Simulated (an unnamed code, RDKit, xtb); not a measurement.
# Isomers of C4H3NO2S, a sample narrowed down, part 2 of 2

A sample of isomers of C4H3NO2S is drawn. Aim: find which of them has the lowest free energy at 298.15 K, then its properties. The sample is small against all isomers, and the most stable one of this formula need not be in it.

xtb, the unnamed code and PySCF; isolated molecules. Earlier steps stand in the parts before.

### 7 Harmonic analysis of the finalists

The lowest few go on as finalists. In this search the thermal terms come from GFN2-xTB at its own nearest minimum. The first, c709a:

Input file start.xyz:

```xyz
11
c709a
C      0.358378    -3.121450    -0.424044
C      0.490956    -1.650011    -0.384976
C     -0.378846    -0.677176    -0.946478
C      0.233926     0.494927    -0.603995
N      1.515338    -1.103708     0.227993
O     -0.556510    -3.681090    -0.968806
O      1.353400     0.235579     0.090334
S     -0.097515     2.187308    -0.855754
H      1.180080    -3.669414     0.095429
H     -1.294864    -0.846622    -1.503687
H     -1.233126     1.958969    -1.546278
```

Started as:

```bash
$ xtb start.xyz --gfn 2 --ohess tight
```

The log of the run, cut to the lines that bear on the results:

```text
* xtb version 6.7.1
[...]
          :  # basis functions                  41          :
[...]
          :  # electrons                        42          :
[...]
          :  Hamiltonian                  GFN2-xTB          :
[...]
          :  net charge                          0          :
          :  unpaired electrons                  0          :
[...]
   *** convergence criteria satisfied after 12 iterations ***
[...]
   *** GEOMETRY OPTIMIZATION CONVERGED AFTER 7 ITERATIONS ***
[...]
   *** convergence criteria satisfied after 3 iterations ***
[...]
         ::                     SUMMARY                     ::
         :::::::::::::::::::::::::::::::::::::::::::::::::::::
         :: total energy             -24.316518230822 Eh    ::
         :: gradient norm              0.000189957964 Eh/a0 ::
         :: HOMO-LUMO gap              2.627406908500 eV    ::
         ::.................................................::
         :: SCC energy               -24.547497084914 Eh    ::
         :: -> isotropic ES            0.031340933964 Eh    ::
         :: -> anisotropic ES          0.003139095209 Eh    ::
         :: -> anisotropic XC          0.011074646973 Eh    ::
         :: -> dispersion             -0.008830367440 Eh    ::
         :: repulsion energy           0.230978854092 Eh    ::
         :: add. restraining           0.000000000000 Eh    ::
         :: total charge              -0.000000000000 e     ::
         :::::::::::::::::::::::::::::::::::::::::::::::::::::
[...]
        21        2.0000           -0.4137935             -11.2599 (HOMO)
        22                         -0.3172381              -8.6325 (LUMO)
[...]
molecular dipole:
                 x           y           z       tot (Debye)
 q only:       -0.394       0.779      -0.265
   full:       -0.545       0.728      -0.356       2.482
molecular quadrupole (traceless):
[...]
          | TOTAL ENERGY              -24.316518230825 Eh   |
          | TOTAL ENTHALPY            -24.244411904392 Eh   |
          | TOTAL FREE ENERGY         -24.285412705301 Eh   |
          | GRADIENT NORM               0.000190308738 Eh/α |
[...]
```

### 8 Thermal terms of the finalists

As xtb prints them, at 298.15 K, with its own treatment of low modes:

```csv
label,SMILES,spin,lowest mode (cm⁻¹),zero-point (kcal/mol),G − E (kcal/mol)
c709a,O=Cc1cc(S)on1,singlet,103,40.0,19.5
c183a,O=Cc1cc(=S)o[nH]1,singlet,79,41.3,21.0
c960a,O=CC1=NOC(=S)C1,singlet,88,41.3,20.9
```

### 9 Energies at the top level

Each finalist gets a single point at CCSD(T)/def2-SVP + MP2/def2-TZVPP - MP2/def2-SVP.

c709a, CCSD(T)/def2-SVP:

Input file input.yaml:

```yaml
crystal:
  periodic: [false, false, false]
  atoms:
    - {symbol: C, position_ang: [0.358378, -3.121450, -0.424044]}
    - {symbol: C, position_ang: [0.490956, -1.650011, -0.384976]}
    - {symbol: C, position_ang: [-0.378846, -0.677176, -0.946478]}
    - {symbol: C, position_ang: [0.233926, 0.494927, -0.603995]}
    - {symbol: "N", position_ang: [1.515338, -1.103708, 0.227993]}
    - {symbol: O, position_ang: [-0.556510, -3.681090, -0.968806]}
    - {symbol: O, position_ang: [1.353400, 0.235579, 0.090334]}
    - {symbol: S, position_ang: [-0.097515, 2.187308, -0.855754]}
    - {symbol: H, position_ang: [1.180080, -3.669414, 0.095429]}
    - {symbol: H, position_ang: [-1.294864, -0.846622, -1.503687]}
    - {symbol: H, position_ang: [-1.233126, 1.958969, -1.546278]}
basis:
  gaussian:
    orbitals: def2-SVP
correlation:
  method: ccsd_t
  frozen_orbitals: {S: 5, "N": 1, C: 1, O: 1, H: 0}
```

Started as:

```bash
$ dft run input.yaml --threads 2 --pin off --max-ram 5220MiB --events-out events.jsonl --progress --plain --runs-dir runs
```

The log of the run, cut to the lines that bear on the results:

```text
Warning: RAYON_NUM_THREADS=2 ignored (pool sized by the plan → 2); use --threads N
Functional definition: HF
  name "HF"
[...]
1304 factors; integrals over basis functions are off by at most 1.4e-3 eV
[...]
mean field -20529.12771694 eV, -754.4315284548 hartree, gradient 1.9e-6 eV, S^2 0.000000; 0 other end points of the search recorded, 0 dependent functions left out; unrestricted orbitals would lower it
12 core orbitals not correlated: weight in the atoms' cores, before any rotation towards them, 1.000 or more for the frozen orbitals, at most 0.000 for the correlated occupied ones
reference -20529.12771694 eV, -754.4315284548 hartree; 21, 21 occupied and 98, 98 virtual orbitals, 1304 factors
second order -31.75777402 eV of doubles, -0.00000000 eV of singles
cycle   1  -31.43095300 eV  change    3.3e-1 eV  update   1.6e-1
[...]
cycle  10  -32.63632015 eV  change   -4.0e-5 eV  update   3.1e-5
perturbative correction -1.33105742 eV, -0.0489154581 hartree
Total energy: -20563.09509451 eV, -755.6798065568 hartree
```

It took 1.9 min on 2 threads of AMD EPYC (Zen 3), shared host; peak memory 0.94 GiB.

### 10 c709a at MP2/def2-TZVPP

Input file input.yaml:

```yaml
basis:
  gaussian:
    orbitals: def2-TZVPP
crystal:
  periodic: [false, false, false]
  atoms:
    - symbol: C
      position_ang: [0.358378, -3.121450, -0.424044]
    - symbol: C
      position_ang: [0.490956, -1.650011, -0.384976]
    - symbol: C
      position_ang: [-0.378846, -0.677176, -0.946478]
    - symbol: C
      position_ang: [0.233926, 0.494927, -0.603995]
    - symbol: N
      position_ang: [1.515338, -1.103708, 0.227993]
    - symbol: O
      position_ang: [-0.556510, -3.681090, -0.968806]
    - symbol: O
      position_ang: [1.353400, 0.235579, 0.090334]
    - symbol: S
      position_ang: [-0.097515, 2.187308, -0.855754]
    - symbol: H
      position_ang: [1.180080, -3.669414, 0.095429]
    - symbol: H
      position_ang: [-1.294864, -0.846622, -1.503687]
    - symbol: H
      position_ang: [-1.233126, 1.958969, -1.546278]
correlation:
  method: mp2
  frozen_orbitals: {S: 5, "N": 1, C: 1, O: 1, H: 0}
```

Started as:

```bash
$ dft run input.yaml --threads 2 --pin off --max-ram 5220MiB --events-out events.jsonl --progress --plain --runs-dir runs
```

The log of the run:

```text
Warning: RAYON_NUM_THREADS=2 ignored (pool sized by the plan → 2); use --threads N
Functional definition: HF
  name "HF"
  exchange = exact_x
  correlation = 0
1876 factors; integrals over basis functions are off by at most 8.3e-4 eV
mean field evaluation 1: about -20538.6897 eV, gradient 4.4e1 eV
mean field evaluation 2: about -20539.2605 eV, gradient 4.4e1 eV
mean field evaluation 4: about -20544.2330 eV, gradient 6.3e0 eV
mean field evaluation 8: about -20544.3872 eV, gradient 7.5e-1 eV
mean field evaluation 16: about -20544.3909 eV, gradient 1.5e-6 eV
mean field -20544.39093817 eV, -754.9924414894 hartree, gradient 1.5e-6 eV, S^2 0.000000; 0 other end points of the search recorded, 0 dependent functions left out; unrestricted orbitals would lower it
12 core orbitals not correlated: weight in the atoms' cores, before any rotation towards them, 1.000 or more for the frozen orbitals, at most 0.000 for the correlated occupied ones
reference -20544.39093817 eV, -754.9924414894 hartree; 21, 21 occupied and 268, 268 virtual orbitals, 1876 factors
second order -39.46041997 eV of doubles, -0.00000000 eV of singles
Total energy: -20583.85135814 eV, -756.4425851761 hartree
```

Run time: 55 s. Hardware: 2 threads of AMD EPYC (Zen 3), shared host; peak memory 0.94 GiB.

### 11 c183a at CCSD(T)/def2-SVP

Input file input.yaml:

```yaml
crystal:
  periodic: [false, false, false]
  atoms:
    - symbol: C
      position_ang: [-1.304358, -1.828410, -0.572168]
    - symbol: C
      position_ang: [-0.491005, -0.703031, -0.074622]
    - symbol: C
      position_ang: [0.817268, -0.381533, -0.291300]
    - symbol: C
      position_ang: [1.111148, 0.753354, 0.539897]
    - symbol: "N"
      position_ang: [-1.045102, 0.215616, 0.759552]
    - symbol: O
      position_ang: [-2.431064, -2.017794, -0.191312]
    - symbol: O
      position_ang: [-0.056323, 1.047707, 1.211212]
    - symbol: S
      position_ang: [2.472326, 1.624990, 0.758807]
    - symbol: H
      position_ang: [-0.794074, -2.494748, -1.305069]
    - symbol: H
      position_ang: [1.528234, -0.865636, -0.954581]
    - symbol: H
      position_ang: [-1.740238, -0.012406, 1.465907]
basis:
  gaussian: {orbitals: def2-SVP}
correlation: {method: ccsd_t, frozen_orbitals: {S: 5, "N": 1, C: 1, O: 1, H: 0}}
```

Started as:

```bash
$ dft run input.yaml --threads 2 --pin off --max-ram 5220MiB --events-out events.jsonl --progress --plain --runs-dir runs
```

The log of the run, cut to the lines that bear on the results:

```text
Warning: RAYON_NUM_THREADS=2 ignored (pool sized by the plan → 2); use --threads N
Functional definition: HF
  name "HF"
[...]
1302 factors; integrals over basis functions are off by at most 1.1e-3 eV
[...]
mean field -20528.73508036 eV, -754.4170993270 hartree, gradient 2.6e-6 eV, S^2 0.000000; 1 other end points of the search recorded, 0 dependent functions left out; unrestricted orbitals would lower it
12 core orbitals not correlated: weight in the atoms' cores, before any rotation towards them, 1.000 or more for the frozen orbitals, at most 0.000 for the correlated occupied ones
reference -20528.73508036 eV, -754.4170993270 hartree; 21, 21 occupied and 98, 98 virtual orbitals, 1302 factors
second order -31.63641596 eV of doubles, -0.00000000 eV of singles
cycle   1  -31.30693882 eV  change    3.3e-1 eV  update   1.7e-1
[...]
cycle  12  -32.52069051 eV  change    7.4e-6 eV  update   3.6e-5
perturbative correction -1.35530530 eV, -0.0498065513 hartree
Total energy: -20562.61107618 eV, -755.6620192113 hartree
```

Run time: 2.1 min. Hardware: 2 threads of AMD EPYC (Zen 3), shared host; peak memory 0.94 GiB.

For c709a, c183a, c960a the log finds that unrestricted Hartree-Fock orbitals lie lower, a sign to watch the closed-shell reference there.

### 12 Free energies and the winner

Energies in kcal/mol from c709a; G adds the thermal terms to the CCSD(T)/def2-SVP + MP2/def2-TZVPP - MP2/def2-SVP energy. The columns left of the relaxed level are at the tight-binding geometries.

```csv
label,SMILES,spin,GFN2-xTB,HF/STO-3G,r2SCAN-D4/def2-SVP,PBE0-D3(BJ)/def2-SVP,HF/def2-SVP,MP2/def2-SVP,CCSD(T)/def2-SVP + MP2/def2-TZVPP - MP2/def2-SVP,G,share at equilibrium,T1
c709a,O=Cc1cc(S)on1,singlet,0.0,0.0,0.0,0.0,0.0,0.0,0.0,0.0,100.0 %,0.016
c960a,O=CC1=NOC(=S)C1,singlet,7.6,12.4,5.3,6.3,5.9,8.7,6.1,7.5,< 0.1 %,0.018
c183a,O=Cc1cc(=S)o[nH]1,singlet,6.4,32.7,3.4,5.4,9.1,11.9,10.6,12.1,< 0.1 %,0.019
```

Lowest found: c709a, `O=Cc1cc(S)on1`, a singlet. Bond lengths: C1–C2 1.478 Å, C2–C3 1.421 Å, C3–C4 1.366 Å, C2–N5 1.313 Å, C1–O6 1.203 Å, C4–O7 1.343 Å, N5–O7 1.356 Å, C4–S8 1.743 Å, C1–H9 1.116 Å, C3–H10 1.085 Å, S8–H11 1.349 Å. Some angles: C1–C2–C3 128.1°, C1–C2–N5 119.8°, C3–C2–N5 112.2°, C2–C1–O6 122.9°, C2–C3–C4 102.3°, C3–C4–O7 109.7°, C3–C4–S8 135.4°, O7–C4–S8 114.9°, C2–N5–O7 105.7°, C4–O7–N5 110.1°.

```xyz
11

C     0.3584   -3.1214   -0.4240
C     0.4910   -1.6500   -0.3850
C    -0.3788   -0.6772   -0.9465
C     0.2339    0.4949   -0.6040
N     1.5153   -1.1037    0.2280
O    -0.5565   -3.6811   -0.9688
O     1.3534    0.2356    0.0903
S    -0.0975    2.1873   -0.8558
H     1.1801   -3.6694    0.0954
H    -1.2949   -0.8466   -1.5037
H    -1.2331    1.9590   -1.5463
```

### 13 Outcome

This closing draws on all 2 parts.

| quantity | value |
| --- | --- |
| lowest structure found | O=Cc1cc(S)on1, singlet |
| next finalist | O=CC1=NOC(=S)C1, singlet, 7.5 kcal/mol higher in G |
| share at equilibrium, among the finalists | 100.0 % |
| funnel | 6 starts, 6 minima at GFN2-xTB from these starts (8 with those found later), 8 screening runs, 3 relaxed, 3 ranked |

The search ends on `O=Cc1cc(S)on1`. Among the finalists first place is clear (7.5 kcal/mol); structures outside the list aren't covered. GFN2-xTB, HF/STO-3G, r2SCAN-D4/def2-SVP, PBE0-D3(BJ)/def2-SVP, HF/def2-SVP and MP2/def2-SVP already put its bonding pattern lowest among the structures in one piece. The search is not exhaustive (a finite list of starts, one conformer a finalist), so a lower isomer can't be ruled out. Only 3 drawn patterns were tried, so whole families of isomers are missing, and the result ranks this sample alone. The lowest isomer need not be the one that is made and kept in a bottle, which depends on barriers.
